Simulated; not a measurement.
**Na3ZrB: a trial structure relaxed**

Aim: relax Na3ZrB from this start, cubic perovskite type (Pm-3m, No. 221), and see where it ends.

Program: an electronic-structure code. Level of theory: DFT PBE, scalar-relativistic, plane waves, PAW. These are calculated values, not measurements.

**1. The structure to begin with**

It takes space group Pm-3m (No. 221, cubic). The conventional cell has a = 4.317 Å, b = 4.317 Å, c = 4.317 Å, α = 90.00°, β = 90.00°, γ = 90.00°. Around Na (site symmetry 4/mmm) lie 2 B at 2.16 Å. Zr (site symmetry m-3m) has 12 Na at 3.05 Å in its first shell of neighbours. Around B (site symmetry m-3m) lie 6 Na at 2.16 Å.

Coordinates:

```cif
data_structure
_symmetry_space_group_name_H-M 'P 1'
_symmetry_Int_Tables_number 1
_cell_length_a 4.3168
_cell_length_b 4.3168
_cell_length_c 4.3168
_cell_angle_alpha 90.000
_cell_angle_beta 90.000
_cell_angle_gamma 90.000
_cell_volume 80.44
loop_
_atom_site_label
_atom_site_type_symbol
_atom_site_fract_x
_atom_site_fract_y
_atom_site_fract_z
_atom_site_occupancy
Na1 Na 0.00000 0.50000 0.50000 1
Na2 Na 0.50000 0.00000 0.50000 1
Na3 Na 0.50000 0.50000 0.00000 1
Zr1 Zr 0.00000 0.00000 0.00000 1
B1 B 0.50000 0.50000 0.50000 1
```

**2. Probe: one point at the start**

File input.yaml:

```yaml
crystal:
  lattice:
    - [4.3167880327, 0.0, 0.0]
    - [0.0, 4.3167880327, 0.0]
    - [0.0, 0.0, 4.3167880327]
  atoms:
    - { symbol: Na, position: [0.0, 0.5, 0.5] }
    - { symbol: Na, position: [0.5, 0.0, 0.5] }
    - { symbol: Na, position: [0.5, 0.5, 0.0] }
    - { symbol: Zr, position: [0.0, 0.0, 0.0] }
    - { symbol: B, position: [0.5, 0.5, 0.5] }
basis:
  ecutwfc: 420
kpoints:
  mp_grid: { grid: [4, 4, 4] }
hamiltonian:
  xc: pbe
scf:
  occupations: { method: gaussian, width: 0.1 }
  lower_state_search: "off"
output:
  forces: true
  stress: true
  eigenvalues: true
```

Run with:

```bash
dft run input.yaml --threads 1 --pin off --max-ram 2560MiB --backend cpu --events-out ev --progress --plain --runs-dir out
```

The log of the run (excerpt; [...] marks lines left out):

```text
Warning: RAYON_NUM_THREADS=1 ignored (pool sized by the plan → 1); use --threads N
[...]
Pseudopotentials: kind: paw
Pseudopotential: Na, paw, valence charge 9, recommended cutoff 420 eV (normal), Na.paw
Pseudopotential: Zr, paw, valence charge 12, recommended cutoff 420 eV (normal), Zr.paw
Pseudopotential: B, paw, valence charge 3, recommended cutoff 420 eV (normal), B.paw
Functional definition: PBE
[...]
Crystal: 5 atoms, lattice volume = 80.442 Å³
Basis set: ecut = 420 eV, 1575 PW (Γ), exchange–correlation on 60×60×60 points (8 copies of the dense FFT grid, shifted against one another)
Bands: 26, of which v1, the nominal top of the filled ones, is band 21 counted from 1 (20 counted from 0)
Symmetry: 48 space group operations
[...]
SCF converged after 7 iterations
Free energy (F): -8789.819719 eV
[...]
E sigma→0 (E₀):  -8789.808960 eV
Entropy (-TS):   -0.021517 eV (-4.303 meV/atom)
Fermi energy:    8.528568 eV
[...]
--- Forces (eV/Å), atoms counted from 1 ---
  atom   1  Na     0.00000000     0.00000000     0.00000000
  atom   2  Na     0.00000000    -0.00000000    -0.00000000
  atom   3  Na    -0.00000000     0.00000000     0.00000000
  atom   4  Zr    -0.00000000     0.00000000    -0.00000000
  atom   5  B      0.00000000    -0.00000000     0.00000000
[...]
--- Stress (GPa, compression-positive) ---
       25.337426       0.000000       0.000000
        0.000000      25.337426       0.000000
        0.000000       0.000000      25.337426
  P = ⅓ Tr σ = 25.3374 GPa (253.374 kbar)
--- Band table (eV; the first three rows and the last of 10) ---
[... band rows left out ...]
[...]
```

Wall time 0.75 s (1 thread of Intel Xeon 6975P-C (Granite Rapids), shared host); peak memory 0.37 GiB.

Read-out: pressure 25.3 GPa, largest force 0.00 eV/Å, gap on this mesh none (metal). With stress or forces this large, a rough relaxation on a coarse mesh goes ahead of the careful one.

**3. Coarse relaxation**

Edit input.yaml of step 2 so:

```diff
@@ -24 +24,6 @@
   eigenvalues: true
+relax:
+  adjacent_minimum: "off"
+  f_tol: 0.04
+  max_steps: 70
+  cell: { stress_tol: 0.4 }
```

Run with:

```bash
dft run input.yaml --threads 1 --pin off --max-ram 2560MiB --backend cpu --events-out ev --progress --plain --runs-dir out
```

The log of the run:

```text
Warning: RAYON_NUM_THREADS=1 ignored (pool sized by the plan → 1); use --threads N
Engine: dft, x86_64-unknown-linux-gnu
[... 5 set-up lines as earlier in the session ...]
  parameter kappa = 0.804
  parameter beta = 0.06672455060314922
  exchange = pbe_x(kappa = kappa, mu = beta*pi^2/3)
  correlation = pbe_c(beta = beta)
Crystal: 5 atoms, lattice volume = 80.442 Å³
Basis set: ecut = 420 eV, 1575 PW (Γ), exchange–correlation on 60×60×60 points (8 copies of the dense FFT grid, shifted against one another)
Bands: 26, of which v1, the nominal top of the filled ones, is band 21 counted from 1 (20 counted from 0)
[... 1 set-up line as earlier in the session ...]
Space group: Pm-3m (ITA 221), of the structure as read, at distance tolerance 4.3e-5 Å
k-points: 10 of 64
Non-local potential: Na, projectors of the file, l = 0: 3, l = 1: 2, l = 2: 1
Non-local potential: Zr, projectors of the file, l = 0: 3, l = 1: 2, l = 2: 2, l = 3: 2
Non-local potential: B, projectors of the file, l = 0: 2, l = 1: 2, l = 2: 1
PAW form: soft (Blöchl's): semilocal exchange-correlation on the pseudo side does not see the compensation charge
PAW one-centre angular grid: Na, 110 points (default); XC on 64 Gauss nodes
PAW one-centre angular grid: Zr, 590 points (default); XC on 64 Gauss nodes
PAW one-centre angular grid: B, 110 points (default); XC on 64 Gauss nodes
Initial density: superposition of atomic densities (neutral atoms: chi_scale 0, normalization atom), corrected by the library's trained network
Initial wavefunctions: pseudopotential atomic-orbital guess
Functional: x = pbe(κ = 0.804, μ = 0.2195149727645171), c = pbe(β = 0.06672455060314922)
SCF iter   1: F=—  HF=-8789.850953 eV  |F-HF|=—  |Δ(HF+E_count)|=         —  Δρ=9.62e-3  dr2=1.88e-1  ethr=1.77e-3  ⟨swp⟩=5.4  Hψ=990  notcnv=0
preconditioner: auto → Kerker (q_TF=auto, 2.448 Å⁻¹)  [metal: Δε(μ)=0.065 eV  Ē_g=3.391 eV  σ=0.100 eV  W_gap=0.32  n_scr=18 (ndim 8)  ℏωp=13.1 eV  f_vac=0.000  D(μ)=4.91/eV (n_scr^D=56)]
SCF iter   2: F=—  HF=-8789.828245 eV  |F-HF|=—  |Δ(HF+E_count)|=   2.27e-2  Δρ=4.94e-3  dr2=4.84e-2  ethr=4.48e-4  ⟨swp⟩=1.1  Hψ=341  notcnv=0
SCF iter   3: F=—  HF=-8789.819472 eV  |F-HF|=—  |Δ(HF+E_count)|=   8.77e-3  Δρ=5.91e-4  dr2=4.71e-4  ethr=1.15e-4  ⟨swp⟩=2.0  Hψ=317  notcnv=0  defer=2
SCF iter   4: F=—  HF=-8789.819424 eV  |F-HF|=—  |Δ(HF+E_count)|=   4.82e-5  Δρ=1.58e-4  dr2=4.25e-5  ethr=1.12e-6  ⟨swp⟩=2.0  Hψ=323  notcnv=0  defer=2
SCF iter   5: F=—  HF=-8789.819719 eV  |F-HF|=—  |Δ(HF+E_count)|=   2.96e-4  Δρ=5.94e-5  dr2=4.98e-6  ethr=1.01e-7  ⟨swp⟩=2.2  Hψ=406  notcnv=0  defer=2
SCF iter   6: F=—  HF=-8789.819719 eV  |F-HF|=—  |Δ(HF+E_count)|=   2.74e-7  Δρ=2.27e-5  dr2=5.92e-7  ethr=1.18e-8  ⟨swp⟩=2.6  Hψ=462  notcnv=0  defer=2
SCF iter   7: F=-8789.819719 eV  HF=-8789.819719 eV  |F-HF|=3.26e-8  |Δ(HF+E_count)|=   1.86e-7  Δρ=5.11e-6  dr2=4.51e-8  ethr=2.38e-10  ⟨swp⟩=5.4  Hψ=981  notcnv=0
SCF 1 converged in 7 iterations: F = -8789.819719 eV  dr2 = 4.51e-8
relax step   1: F+E_penalty+E_count = -8789.81971895 eV  Δ(F+E_penalty+E_count) = +0.000e0 eV  max|allowed force component| = 3.689e-29 eV/Å  Δτ_max = 0.0000 Å  P = +25.337 GPa  Ω = 80.442 Å³  (7 SCF iters, dr2 threshold 1.00e-7 eV, accepted)
Crystal: 5 atoms, lattice volume = 92.783 Å³
Basis set: ecut = 420 eV, 1839 PW (Γ), exchange–correlation on 60×60×60 points (8 copies of the dense FFT grid, shifted against one another)
Initial density: handed on by an earlier stage of this run
Initial wavefunctions: those handed on with the density
iter 1 solved again at ethr=1.49e-3 eV; its pass at ethr=3.10e-3 eV (dr2=6.27e-1 eV) is discarded
SCF iter   1: F=—  HF=-8791.314171 eV  |F-HF|=—  |Δ(HF+E_count)|=         —  Δρ=1.47e-2  dr2=6.29e-1  ethr=1.49e-3  ⟨swp⟩=1.0  Hψ=1253  notcnv=0
preconditioner: auto → Kerker (q_TF=auto, 2.391 Å⁻¹)  [metal: Δε(μ)=0.102 eV  Ē_g=3.046 eV  σ=0.100 eV  W_gap=0.48  n_scr=18 (ndim 8)  ℏωp=12.2 eV  f_vac=0.000  D(μ)=4.99/eV (n_scr^D=56)]
SCF iter   2: F=—  HF=-8791.253934 eV  |F-HF|=—  |Δ(HF+E_count)|=   6.02e-2  Δρ=7.33e-3  dr2=1.45e-1  ethr=1.49e-3  ⟨swp⟩=2.0  Hψ=301  notcnv=0
preconditioner: auto → Resta (q_TF=auto, 2.391 Å⁻¹)  ε∞=16.7  [insulator: Δε(μ)=0.119 eV  Ē_g=3.074 eV  σ=0.100 eV  W_gap=0.53  n_scr=18 (ndim 8)  ℏωp=12.2 eV  f_vac=0.000  D(μ)=4.36/eV (n_scr^D=32)  ε∞_Penn≈16.7]
SCF iter   3: F=—  HF=-8791.236001 eV  |F-HF|=—  |Δ(HF+E_count)|=   1.79e-2  Δρ=9.15e-4  dr2=1.22e-3  ethr=3.46e-4  ⟨swp⟩=1.9  Hψ=339  notcnv=0
SCF iter   4: F=—  HF=-8791.235994 eV  |F-HF|=—  |Δ(HF+E_count)|=   6.77e-6  Δρ=4.00e-4  dr2=2.80e-4  ethr=2.90e-6  ⟨swp⟩=1.9  Hψ=447  notcnv=0
SCF iter   5: F=—  HF=-8791.236911 eV  |F-HF|=—  |Δ(HF+E_count)|=   9.17e-4  Δρ=9.71e-5  dr2=1.36e-5  ethr=6.66e-7  ⟨swp⟩=2.7  Hψ=431  notcnv=0
SCF iter   6: F=—  HF=-8791.236910 eV  |F-HF|=—  |Δ(HF+E_count)|=   5.81e-7  Δρ=2.14e-5  dr2=7.68e-7  ethr=3.24e-8  ⟨swp⟩=2.0  Hψ=296  notcnv=0
SCF iter   7: F=-8791.236910 eV  HF=-8791.236910 eV  |F-HF|=7.68e-9  |Δ(HF+E_count)|=   5.36e-9  Δρ=5.67e-6  dr2=3.65e-8  ethr=1.19e-9  ⟨swp⟩=5.0  Hψ=844  notcnv=0
SCF 2 converged in 7 iterations: F = -8791.236910 eV  dr2 = 3.65e-8
relax step   2: F+E_penalty+E_count = -8791.23691046 eV  Δ(F+E_penalty+E_count) = -1.417e0 eV  max|allowed force component| = 5.192e-30 eV/Å  Δτ_max = 0.0000 Å  P = +12.750 GPa  Ω = 92.783 Å³  energy of the carried Pulay correction = -2.637e-3 eV  (7 SCF iters, dr2 threshold 5.00e-7 eV, accepted)
Crystal: 5 atoms, lattice volume = 106.333 Å³
Basis set: ecut = 420 eV, 2103 PW (Γ), exchange–correlation on 60×60×60 points (8 copies of the dense FFT grid, shifted against one another)
iter 1 solved again at ethr=1.86e-3 eV; its pass at ethr=3.10e-3 eV (dr2=7.79e-1 eV) is discarded
SCF iter   1: F=—  HF=-8792.027985 eV  |F-HF|=—  |Δ(HF+E_count)|=         —  Δρ=1.42e-2  dr2=7.83e-1  ethr=1.86e-3  ⟨swp⟩=1.0  Hψ=1226  notcnv=0
preconditioner: auto → Resta (q_TF=auto, 2.337 Å⁻¹)  ε∞=17.9  [insulator: Δε(μ)=0.128 eV  Ē_g=2.771 eV  σ=0.100 eV  W_gap=0.61  n_scr=26 (ndim 8)  ℏωp=11.4 eV  f_vac=0.000  D(μ)=6.12/eV (n_scr^D=56)  ε∞_Penn≈17.9]
SCF iter   2: F=—  HF=-8791.963720 eV  |F-HF|=—  |Δ(HF+E_count)|=   6.43e-2  Δρ=6.19e-3  dr2=1.36e-1  ethr=1.86e-3  ⟨swp⟩=1.5  Hψ=270  notcnv=0
SCF iter   3: F=—  HF=-8791.951242 eV  |F-HF|=—  |Δ(HF+E_count)|=   1.25e-2  Δρ=8.29e-4  dr2=1.35e-3  ethr=3.23e-4  ⟨swp⟩=1.8  Hψ=299  notcnv=0
SCF iter   4: F=—  HF=-8791.951490 eV  |F-HF|=—  |Δ(HF+E_count)|=   2.47e-4  Δρ=4.96e-4  dr2=6.30e-4  ethr=3.22e-6  ⟨swp⟩=2.2  Hψ=414  notcnv=0
SCF iter   5: F=—  HF=-8791.951406 eV  |F-HF|=—  |Δ(HF+E_count)|=   8.38e-5  Δρ=1.61e-4  dr2=7.49e-5  ethr=1.50e-6  ⟨swp⟩=1.9  Hψ=311  notcnv=0
SCF iter   6: F=—  HF=-8791.952591 eV  |F-HF|=—  |Δ(HF+E_count)|=   1.18e-3  Δρ=2.85e-5  dr2=1.14e-6  ethr=1.78e-7  ⟨swp⟩=2.0  Hψ=305  notcnv=0
SCF iter   7: F=-8791.952591 eV  HF=-8791.952591 eV  |F-HF|=1.66e-8  |Δ(HF+E_count)|=   2.53e-7  Δρ=8.92e-6  dr2=1.24e-7  ethr=1.19e-9  ⟨swp⟩=5.1  Hψ=936  notcnv=0
SCF 3 converged in 7 iterations: F = -8791.952591 eV  dr2 = 1.24e-7
relax step   3: F+E_penalty+E_count = -8791.95259092 eV  Δ(F+E_penalty+E_count) = -7.157e-1 eV  max|allowed force component| = 5.496e-29 eV/Å  Δτ_max = 0.0000 Å  P = +4.947 GPa  Ω = 106.333 Å³  energy of the carried Pulay correction = -5.134e-3 eV  (7 SCF iters, dr2 threshold 5.00e-7 eV, accepted)
[... 12 lines left out ...]
relax step   4: F+E_penalty+E_count = -8792.14320688 eV  Δ(F+E_penalty+E_count) = -1.906e-1 eV  max|allowed force component| = 1.036e-29 eV/Å  Δτ_max = 0.0000 Å  P = +0.974 GPa  Ω = 117.151 Å³  energy of the carried Pulay correction = -6.887e-3 eV  (7 SCF iters, dr2 threshold 5.00e-7 eV, accepted)
[... 12 lines left out ...]
relax step   5: F+E_penalty+E_count = -8792.15245831 eV  Δ(F+E_penalty+E_count) = -9.251e-3 eV  max|allowed force component| = 6.761e-29 eV/Å  Δτ_max = 0.0000 Å  P = +0.074 GPa  Ω = 120.147 Å³  energy of the carried Pulay correction = -7.341e-3 eV  (6 SCF iters, dr2 threshold 5.00e-7 eV, accepted)
[... 11 lines left out ...]
relax step   6: F+E_penalty+E_count = -8792.21765999 eV  Δ(F+E_penalty+E_count) = -6.520e-2 eV  max|allowed force component| = 7.897e-29 eV/Å  Δτ_max = 0.0000 Å  P = +0.956 GPa  Ω = 120.147 Å³  stress off target by 9.56e-1 GPa  SCF on the basis re-selected at this cell (its energy is not comparable with the rows above)  (6 SCF iters)
[... 12 lines left out ...]
relax step   7: F+E_penalty+E_count = -8792.22958834 eV  Δ(F+E_penalty+E_count) = -1.193e-2 eV  max|allowed force component| = 3.810e-29 eV/Å  Δτ_max = 0.0000 Å  P = +0.259 GPa  Ω = 123.447 Å³  energy of the carried Pulay correction = -4.263e-4 eV  (6 SCF iters, dr2 threshold 5.00e-7 eV, accepted)
iter 1 solved again at ethr=2.23e-8 eV; its pass at ethr=3.10e-3 eV (dr2=9.36e-6 eV) is discarded
SCF iter   1: F=—  HF=-8792.227695 eV  |F-HF|=—  |Δ(HF+E_count)|=         —  Δρ=4.18e-4  dr2=5.66e-6  ethr=2.23e-8  ⟨swp⟩=3.0  Hψ=1771  notcnv=0
preconditioner: auto → Kerker (q_TF=auto, 2.280 Å⁻¹)  [metal: Δε(μ)=0.066 eV  Ē_g=2.580 eV  σ=0.100 eV  W_gap=0.33  n_scr=26 (ndim 8)  ℏωp=10.6 eV  f_vac=0.000  D(μ)=5.99/eV (n_scr^D=56)]
SCF iter   2: F=—  HF=-8792.229453 eV  |F-HF|=—  |Δ(HF+E_count)|=   1.76e-3  Δρ=2.12e-4  dr2=1.39e-6  ethr=1.35e-8  ⟨swp⟩=2.0  Hψ=399  notcnv=0
SCF iter   3: F=—  HF=-8792.229975 eV  |F-HF|=—  |Δ(HF+E_count)|=   5.22e-4  Δρ=4.68e-5  dr2=2.14e-7  ethr=3.31e-9  ⟨swp⟩=2.0  Hψ=400  notcnv=0
SCF iter   4: F=—  HF=-8792.230000 eV  |F-HF|=—  |Δ(HF+E_count)|=   2.50e-5  Δρ=1.01e-5  dr2=1.63e-8  ethr=5.10e-10  ⟨swp⟩=2.2  Hψ=396  notcnv=0
iter 5 did not close the SCF: its close was put off for the readings that it lacked (scf_convergence_deferred on its scf_iter line)
SCF iter   5: F=-8792.230001 eV  HF=-8792.230001 eV  |F-HF|=1.42e-8  |Δ(HF+E_count)|=   1.17e-6  Δρ=1.38e-6  dr2=1.21e-9  ethr=3.88e-11  ⟨swp⟩=2.0  Hψ=396  notcnv=0
SCF iter   6: F=-8792.230001 eV  HF=-8792.230001 eV  |F-HF|=2.55e-11  |Δ(HF+E_count)|=   1.46e-8  Δρ=2.99e-7  dr2=1.54e-10  ethr=2.89e-12  ⟨swp⟩=2.4  Hψ=909  notcnv=0
SCF 8 converged in 6 iterations: F = -8792.230001 eV  dr2 = 1.54e-10
relax step   8: F+E_penalty+E_count = -8792.23000108 eV  Δ(F+E_penalty+E_count) = -4.127e-4 eV  max|allowed force component| = 5.914e-29 eV/Å  Δτ_max = 0.0000 Å  P = +0.256 GPa  Ω = 123.447 Å³  stress off target by 2.56e-1 GPa  SCF on the basis re-selected at this cell (its energy is not comparable with the rows above)  (6 SCF iters)
basis re-selected at this cell: Δ(F+E_penalty+E_count) = -4.127e-4 eV, ΔP = -0.003 GPa vs the last step (what re-selecting the basis moved, of the pressure what is left beyond the Pulay correction that the steps carried, after the strain that the cell walked since its last selection, with what the two solves' SCF thresholds leave and, on support functions, any second-order correction that the steps lacked; it is no measure of the basis error at this ecutwfc). This SCF's stress stands 2.56e-1 GPa from its target on what of the cell is left free (relax.cell.stress_tol is 4.00e-1 GPa) and its largest allowed force component is 5.91e-29 eV/Å (relax.f_tol is 4.00e-2 eV/Å): within both
SCF converged after 6 iterations
Free energy (F): -8792.230001 eV
Harris-Foulkes:  -8792.230001 eV  (|F-HF|=2.55e-11)
Internal energy: -8792.200054 eV  (E = F + TS)
E sigma→0 (E₀):  -8792.215028 eV
Entropy (-TS):   -0.029947 eV (-5.989 meV/atom)
Fermi energy:    4.498395 eV
--- Per-component energies (eV) ---
  E_band       = -823.893941
  E_kinetic    = 727.614275
  E_local      = -4881.979170  (includes V_loc(G=0)·N_el)
  E_nonlocal   = 444.290557
  E_hartree    = 1728.336452
  E_xc         = -302.590790
  E_vxc        = -368.532732  (∫ρ·V_xc dr)
  E_paw        = -3822.068634  (= ΣΔE_a)
  E_vpaw       = -201.959039  (= ΣTr[D̂ρ^β])
  E_aug_tail   = -0.000066  (compensation charges beyond the density's cutoff)
  E_ewald      = -2685.802678
  E_smearing   = -0.029947  (= −TS)
  E_closure    = -0.000000  (closes the sum)
  Σ components = -8792.230001   (vs F -8792.230001, Δ=0.00e0)
--- Forces (eV/Å), atoms counted from 1 ---
  atom   1  Na     0.00000000    -0.00000000    -0.00000000
  atom   2  Na    -0.00000000    -0.00000000    -0.00000000
  atom   3  Na    -0.00000000    -0.00000000     0.00000000
  atom   4  Zr    -0.00000000     0.00000000    -0.00000000
  atom   5  B      0.00000000    -0.00000000     0.00000000
  max |Σ_I F_I| component: 1.09e-28 eV/Å
--- Stress (GPa, compression-positive) ---
        0.256397      -0.000000      -0.000000
       -0.000000       0.256397       0.000000
       -0.000000       0.000000       0.256397
  P = ⅓ Tr σ = 0.2564 GPa (2.564 kbar)
--- Band table (eV; the first three rows and the last of 10) ---
  k-point 0: bands = ["-46.7766", "-46.7716", "-46.7716", "-45.6414", "-23.6143", "-23.6143", "-23.6143", "-18.7395", "-18.7395", "-18.7395", "-18.7153", "-18.7153", "-18.7153", "-18.6804", "-18.6804", "-18.6804", "-1.5540", "2.7917", "4.0758", "4.0758", "4.5600", "4.5600", "4.5600", "5.0956", "5.0956", "5.0956"]
  k-point 1: bands = ["-46.7760", "-46.7723", "-46.7716", "-45.6414", "-23.6156", "-23.6141", "-23.6141", "-18.7355", "-18.7355", "-18.7338", "-18.7167", "-18.7167", "-18.7158", "-18.6877", "-18.6831", "-18.6831", "-1.3544", "2.2711", "4.1535", "4.1690", "4.2924", "4.2924", "5.1263", "5.2324", "5.5171", "5.5171"]
  k-point 2: bands = ["-46.7749", "-46.7733", "-46.7716", "-45.6414", "-23.6168", "-23.6139", "-23.6139", "-18.7302", "-18.7302", "-18.7254", "-18.7193", "-18.7193", "-18.7162", "-18.6977", "-18.6860", "-18.6860", "-1.1061", "1.7098", "4.1333", "4.1333", "4.2356", "5.1578", "5.2060", "5.3423", "5.9052", "5.9052"]
  k-point 9: bands = ["-46.7733", "-46.7733", "-46.7733", "-45.6413", "-23.6170", "-23.6170", "-23.6170", "-18.7528", "-18.7408", "-18.7408", "-18.7408", "-18.6989", "-18.6989", "-18.6989", "-18.6697", "-18.6697", "-0.5743", "3.1772", "3.1772", "3.1772", "5.0890", "5.3490", "5.3490", "5.3490", "5.4671", "5.4671"]
--- Relaxed structure (6 steps of the walk, 6 accepted, 2 SCFs on fresh bases) ---
  F+E_penalty+E_count = -8792.23000108 eV   max|allowed force component| = 5.914e-29 eV/Å   (the final SCF, on the basis selected at the relaxed cell)
  cell:  # Å, volume = 123.4469 Å³
    - [4.97920576372726, -2.114510584775153e-33, 5.777789833161709e-34]
    - [-2.114510584775153e-33, 4.97920576372726, -6.419766481290786e-35]
    - [2.7604995869550378e-33, -6.419766481290786e-35, 4.97920576372726]
  atoms:
    - { symbol: Na, position: [-7.993499930172754e-36, 0.49999999999999994, 0.49999999999999994] }
    - { symbol: Na, position: [0.49999999999999994, -4.554436006151824e-36, 0.49999999999999994] }
    - { symbol: Na, position: [0.49999999999999994, 0.49999999999999994, 2.4166395136537093e-36] }
    - { symbol: Zr, position: [-1.7288267290132912e-35, 1.3709781856471177e-36, -2.230744166443849e-36] }
    - { symbol: B, position: [0.49999999999999994, 0.49999999999999994, 0.49999999999999994] }
```

Wall time 7.2 s (1 thread of Intel Xeon 6975P-C (Granite Rapids), shared host); peak memory 0.41 GiB.

Relaxation path:

```
step  E - E(step 1) (eV/cell)  largest force component (eV/Å)  pressure (GPa)  volume (Å³)
   1                   0.0000                          0.0000           25.34        80.44
   2                  -1.4172                          0.0000           12.75        92.78
   3                  -2.1329                          0.0000            4.95       106.33
   4                  -2.3235                          0.0000            0.97       117.15
   5                  -2.3327                          0.0000            0.07       120.15
   6                  -2.3979                          0.0000            0.96       120.15
   7                  -2.4099                          0.0000            0.26       123.45
   8                  -2.4103                          0.0000            0.26       123.45
```

Step 1 is the start. Steps 6, 8 each repeat the geometry before them on a plane-wave basis chosen anew, so the energy can jump there without any move.

|  | before | after | change |
| --- | --- | --- | --- |
| a (Å) | 4.317 | 4.979 | +15.3 % |
| b (Å) | 4.317 | 4.979 | +15.3 % |
| c (Å) | 4.317 | 4.979 | +15.3 % |
| volume (Å³/atom) | 16.09 | 24.69 | +53.5 % |
| shortest distance (Å) | 2.158 | 2.490 | +15.3 % |
| space group (0.01 Å) | Pm-3m | Pm-3m | same |

Forces and stress were held to the start's 48 operations: a distortion of lower symmetry was not tested.

**4. The relaxation**

File input.yaml:

```yaml
crystal:
  lattice:
    - [4.9792057637, 0.0, 0.0]
    - [0.0, 4.9792057637, 0.0]
    - [0.0, 0.0, 4.9792057637]
  atoms:
    - { symbol: Na, position: [0.0, 0.5, 0.5] }
    - { symbol: Na, position: [0.5, 0.0, 0.5] }
    - { symbol: Na, position: [0.5, 0.5, 0.0] }
    - { symbol: Zr, position: [0.0, 0.0, 0.0] }
    - { symbol: B, position: [0.5, 0.5, 0.5] }
basis:
  ecutwfc: 420
kpoints:
  mp_grid: { grid: [8, 8, 8] }
hamiltonian:
  xc: pbe
scf:
  occupations: { method: gaussian, width: 0.1 }
output:
  forces: true
  stress: true
  eigenvalues: true
relax:
  adjacent_minimum: "off"
  f_tol: 0.01
  max_steps: 80
  cell: { stress_tol: 0.05 }
```

Run with:

```bash
dft run input.yaml --threads 1 --pin off --max-ram 2560MiB --backend cpu --events-out ev --progress --plain --runs-dir out
```

The log of the run (excerpt; [...] marks lines left out):

```text
Warning: RAYON_NUM_THREADS=1 ignored (pool sized by the plan → 1); use --threads N
[...]
[... 5 set-up lines as earlier in the session ...]
[...]
Crystal: 5 atoms, lattice volume = 123.447 Å³
[...]
  cell:  # Å, volume = 124.5960 Å³
    - [4.994607077441977, -3.5307736068473634e-34, -3.209883240645393e-35]
    - [-3.5307736068473634e-34, 4.994607077441977, 0.0]
    - [-3.209883240645393e-35, 0.0, 4.994607077441977]
  atoms:
    - { symbol: Na, position: [3.475107810466984e-37, 0.5, 0.5] }
    - { symbol: Na, position: [0.5, 4.0291105146427254e-38, 0.5] }
    - { symbol: Na, position: [0.5, 0.5, 5.036388132728145e-38] }
    - { symbol: Zr, position: [1.2087331534833666e-37, 1.536098380307926e-37, -9.381005602087679e-48] }
    - { symbol: B, position: [0.5, 0.5, 0.5] }
```

Run time: 12 s. Hardware: 1 thread of Intel Xeon 6975P-C (Granite Rapids), shared host; peak memory 0.47 GiB.

The steps of the relaxation:

```csv
step,E - E(step 1) (eV/cell),largest force component (eV/Å),pressure (GPa),volume (Å³)
1,0.0000,0.0000,0.22,123.45
2,-0.0006,0.0000,0.07,124.23
3,-0.0007,0.0000,0.00,124.60
4,-0.0008,0.0000,0.00,124.60
```

Step 1 is the start. Step 4 repeats the geometry before it on a plane-wave basis chosen anew for that cell, so its energy need not be comparable with the rows above.

|  | before | after | change |
| --- | --- | --- | --- |
| a (Å) | 4.979 | 4.995 | +0.3 % |
| b (Å) | 4.979 | 4.995 | +0.3 % |
| c (Å) | 4.979 | 4.995 | +0.3 % |
| volume (Å³/atom) | 24.69 | 24.92 | +0.9 % |
| shortest distance (Å) | 2.490 | 2.497 | +0.3 % |
| space group (0.01 Å) | Pm-3m | Pm-3m | same |

Forces and stress were held to the start's 48 operations: a distortion of lower symmetry was not tested.

(Continued in part 2 of 4.)
